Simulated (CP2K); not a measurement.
# AlSi2H5F2 (SMILES F[SiH2][Al]([F])[SiH3]) at AM1

What is the vertical ionisation energy of AlSi2H5F2 at AM1? 

The results are computed with CP2K 2026.2.

2 further runs of the same task are left out: 2 set aside as unsound or not needed.

### 1 The structure to begin with

AlSi2H5F2: 10 atoms, total charge 0, spin state singlet. As SMILES, `F[SiH2][Al]([F])[SiH3]`. The shape comes from GFN2-xTB, which is rough for such elements, and wasn't checked as a minimum. This is one conformer, not always the lowest.

Bond lengths: F1–Si2 1.635 Å, Si2–Al3 2.438 Å, Al3–F4 1.665 Å, Al3–Si5 2.425 Å, Si2–H6 1.478 Å, Si2–H7 1.478 Å, Si5–H8 1.482 Å, Si5–H9 1.479 Å, Si5–H10 1.484 Å. Some angles: F1–Si2–Al3 104.9°, Si2–Al3–F4 107.8°, Si2–Al3–Si5 134.4°, F4–Al3–Si5 117.8°, F1–Si2–H6 100.9°, F1–Si2–H7 100.9°, Al3–Si2–H6 120.7°, Al3–Si2–H7 120.5°, Al3–Si5–H8 114.5°, Al3–Si5–H9 116.2°.

### 2 Energy and forces at AM1

The input, gas.inp:

```
&GLOBAL
 PROJECT_NAME gas
 RUN_TYPE ENERGY_FORCE
 PRINT_LEVEL MEDIUM
&END GLOBAL
&FORCE_EVAL
 METHOD QUICKSTEP
 &DFT
  CHARGE 0
  MULTIPLICITY 1
  &QS
   METHOD AM1
   EPS_DEFAULT 1.0E-10
   &SE
    &COULOMB
     CUTOFF [angstrom] 50
     RC_RANGE [angstrom] 0
    &END COULOMB
    &EXCHANGE
     CUTOFF [angstrom] 50
     RC_RANGE [angstrom] 0
    &END EXCHANGE
   &END SE
  &END QS
  &POISSON
   PERIODIC NONE
   POISSON_SOLVER ANALYTIC
  &END POISSON
  &SCF
   SCF_GUESS ATOMIC
   EPS_SCF 1.0E-06
   MAX_SCF 80
   ADDED_MOS 4
   &DIAGONALIZATION
    ALGORITHM STANDARD
   &END DIAGONALIZATION
   &MIXING
    METHOD DIRECT_P_MIXING
    ALPHA 0.4
   &END MIXING
  &END SCF
  &PRINT
   &MOMENTS
    PERIODIC F
    REFERENCE COM
    MAX_MOMENT 1
   &END MOMENTS
   &MO ON
    ENERGIES T
    OCCUPATION_NUMBERS T
    NDIGITS 6
    &EACH
     QS_SCF 0
    &END EACH
    ADD_LAST NUMERIC
   &END MO
   &HIRSHFELD OFF
   &END HIRSHFELD
  &END PRINT
 &END DFT
 &SUBSYS
  &CELL
   ABC [angstrom] 12.7 14.3 16
   PERIODIC NONE
  &END CELL
  &COORD
   F      5.870760     9.318275     9.137950
   Si     6.537890     8.022755     9.879550
   Al     6.798050     6.356745     8.118830
   F      7.434960     4.981725     8.807540
   Si     6.347620     6.323065     5.735860
   H      7.720910     8.642155    10.513590
   H      5.576900     7.806535    10.981740
   H      4.979090     5.883985     5.375060
   H      6.535020     7.602655     5.018260
   H      7.243610     5.359265     5.050620
  &END COORD
 &END SUBSYS
 &PRINT
  &FORCES ON
  &END FORCES
 &END PRINT
&END FORCE_EVAL
```

Launch:

```
$ OMP_NUM_THREADS=1 cp2k.psmp -i gas.inp > gas.out 2>&1
```

Output (excerpt; [...] marks lines left out):

```text
CP2K| version string:                                       CP2K version 2026.2
[...]
 GLOBAL| Method name                                                        CP2K
[...]
 GLOBAL| Run type                                                   ENERGY_FORCE
[...]
                             - Atoms:                                         10
[...]
                             - Spherical basis functions:                     25
[...]
 Number of electrons:                                                         30
[...]
     1 P_Mix/Diag. 0.40E+00    0.0     0.80379156       -41.6961769546 -4.17E+01
[...]
    18 DIIS/Diag.  0.18E-06    0.0     0.00000068       -46.2448676528 -8.19E-12
  *** SCF run converged in    18 steps ***
  Core-core repulsion energy [eV]:                           1625.48843168716439
  Core Hamiltonian energy [eV]:                             -2058.51382499900046
  Two-electron integral energy [eV]:                        -1650.72290356704184
  Electronic energy [eV]:                                   -2883.87527678252127
  Total energy [eV]:                                        -1258.38684509535710
  Atomic reference energy [eV]:                              1251.77015977382666
  Heat of formation [kcal/mol]:                              -152.58440043500696
[...]
 SE_DIPOLE| Moment [Debye]         -0.44117959       1.05524772      -0.16090487
 SE_DIPOLE| Derivative [a.u.]       0.00000000       0.00000000       0.00000000
 ENERGY| Total FORCE_EVAL ( QS ) energy [hartree]            -46.244867652777579
 FORCES| Atomic forces [hartree/bohr]
 FORCES|   Atom     x               y               z               |f|
 FORCES|      1  1.06549535E-04 -1.20097167E-03 -1.56847215E-03   1.97833027E-03
 FORCES|      2 -1.36073208E-02  3.56669269E-02  4.76520801E-04   3.81774269E-02
 FORCES|      3  3.22293588E-02 -6.88863300E-02  3.64715505E-02   8.43459070E-02
 FORCES|      4 -2.77471006E-02  5.71005606E-02 -3.47771631E-02   7.23866472E-02
 FORCES|      5 -1.97765878E-03 -1.37820603E-03 -1.48601960E-02   1.50544349E-02
 FORCES|      6  2.53624120E-03 -1.25121840E-02 -2.11701988E-03   1.29409830E-02
 FORCES|      7  5.65151454E-03 -1.12760170E-02 -2.80538128E-03   1.29212360E-02
 FORCES|      8  3.61571822E-03  1.24810948E-03  6.46057945E-03   7.50801454E-03
 FORCES|      9  7.06192959E-04 -1.70438285E-03  6.66411030E-03   6.91476648E-03
 FORCES|     10 -1.51349503E-03  2.94249449E-03  6.05547131E-03   6.90055605E-03
 FORCES| Sum    -4.85722573E-17 -7.77156117E-16 -2.22044605E-16
 FORCES| Total atomic force                                       8.09712728E-16
[...]
```

Wall time 0.26 s (1 thread of Arm Neoverse V1, shared host).

### 3 The doublet cation, same level

The input, qs.inp:

```
&GLOBAL
  PROJECT_NAME qs
  RUN_TYPE ENERGY_FORCE
  PRINT_LEVEL MEDIUM
&END GLOBAL

&FORCE_EVAL
  METHOD QUICKSTEP
  &DFT
    CHARGE 1
    MULTIPLICITY 2
    UKS T
    &QS
      METHOD AM1
      EPS_DEFAULT 1.0E-10
      &SE
        &COULOMB
          CUTOFF [angstrom] 50
          RC_RANGE [angstrom] 0
        &END COULOMB
        &EXCHANGE
          CUTOFF [angstrom] 50
          RC_RANGE [angstrom] 0
        &END EXCHANGE
      &END SE
    &END QS
    &POISSON
      PERIODIC NONE
      POISSON_SOLVER ANALYTIC
    &END POISSON
    &SCF
      SCF_GUESS ATOMIC
      EPS_SCF 1.0E-06
      MAX_SCF 40
      &OT
        MINIMIZER DIIS
        PRECONDITIONER FULL_ALL
      &END OT
      &OUTER_SCF
        EPS_SCF 1.0E-06
        MAX_SCF 8
      &END OUTER_SCF
    &END SCF
    &PRINT
      &MOMENTS
        PERIODIC F
        REFERENCE COM
        MAX_MOMENT 1
      &END MOMENTS
      &MO_CUBES
        NLUMO 1
        NHOMO -1
        WRITE_CUBE F
      &END MO_CUBES
      &HIRSHFELD OFF
      &END HIRSHFELD
    &END PRINT
  &END DFT
  &SUBSYS
    &CELL
      ABC 12.7 14.3 16
      PERIODIC NONE
    &END CELL
    &COORD
      F      5.870760     9.318275     9.137950
      Si     6.537890     8.022755     9.879550
      Al     6.798050     6.356745     8.118830
      F      7.434960     4.981725     8.807540
      Si     6.347620     6.323065     5.735860
      H      7.720910     8.642155    10.513590
      H      5.576900     7.806535    10.981740
      H      4.979090     5.883985     5.375060
      H      6.535020     7.602655     5.018260
      H      7.243610     5.359265     5.050620
    &END COORD
  &END SUBSYS
  &PRINT
    &FORCES ON
    &END FORCES
  &END PRINT
&END FORCE_EVAL
```

Launch:

```
$ OMP_NUM_THREADS=1 cp2k.psmp -i qs.inp > qs.out 2>&1
```

Output (excerpt; [...] marks lines left out):

```text
CP2K| version string:                                       CP2K version 2026.2
[...]
 GLOBAL| Method name                                                        CP2K
[...]
 GLOBAL| Run type                                                   ENERGY_FORCE
[...]
                             - Atoms:                                         10
[...]
                             - Spherical basis functions:                     25
[...]
 Number of electrons:                                                         15
[...]
     1 OT DIIS     0.15E+00    0.0     0.22977528       -40.2447779430 -4.02E+01
[...]
    15 OT DIIS     0.15E+00    0.0     0.00000048       -45.9074856098 -6.67E-10
  *** SCF run converged in    15 steps ***
  Core-core repulsion energy [eV]:                           1625.48843168716439
  Core Hamiltonian energy [eV]:                             -2027.65110104708992
  Two-electron integral energy [eV]:                        -1694.08708691433594
  Electronic energy [eV]:                                   -2874.69464450425812
  Total energy [eV]:                                        -1249.20621281709373
  Atomic reference energy [eV]:                              1251.77015977382666
  Heat of formation [kcal/mol]:                                59.12602611874004
[...]
 SE_DIPOLE| Moment [Debye]         -0.59010744       1.53291026       0.08738533
 SE_DIPOLE| Derivative [a.u.]       0.00000000       0.00000000       0.00000000
 *** WARNING in qs_scf_post_se.F:140 :: Printing of MO cube files not ***
 *** implemented for Semi-Empirical method.                           ***
 ENERGY| Total FORCE_EVAL ( QS ) energy [hartree]            -45.907485609823553
[...]
```

It took 1.1 s on 1 thread of Arm Neoverse V1, shared host.

### 4 Summary of results

Level: AM1.

| quantity | value |
| --- | --- |
| singlet AlSi2H5F2: total energy | -46.24487 Eh |
| singlet AlSi2H5F2: dipole moment | 1.16 D |
| singlet AlSi2H5F2: HOMO energy | -9.47 eV |
| singlet AlSi2H5F2: LUMO energy | -1.60 eV |
| singlet AlSi2H5F2: HOMO–LUMO gap | 7.87 eV |
| singlet AlSi2H5F2: heat of formation at this unrelaxed shape | -152.6 kcal/mol |
| singlet AlSi2H5F2: largest force on an atom | 4.337 eV/Å |
| doublet cation: total energy | -45.90749 Eh |
| doublet cation: heat of formation at this unrelaxed shape | 59.1 kcal/mol |
| doublet cation: largest force on an atom | 6.569 eV/Å |
| vertical ionisation energy (to the doublet cation) | 9.181 eV |

Removing an electron at fixed nuclei costs 9.18 eV (212 kcal/mol). The largest force (singlet AlSi2H5F2) is 4.34 eV/Å: the shape isn't a stationary point for this species at this level.
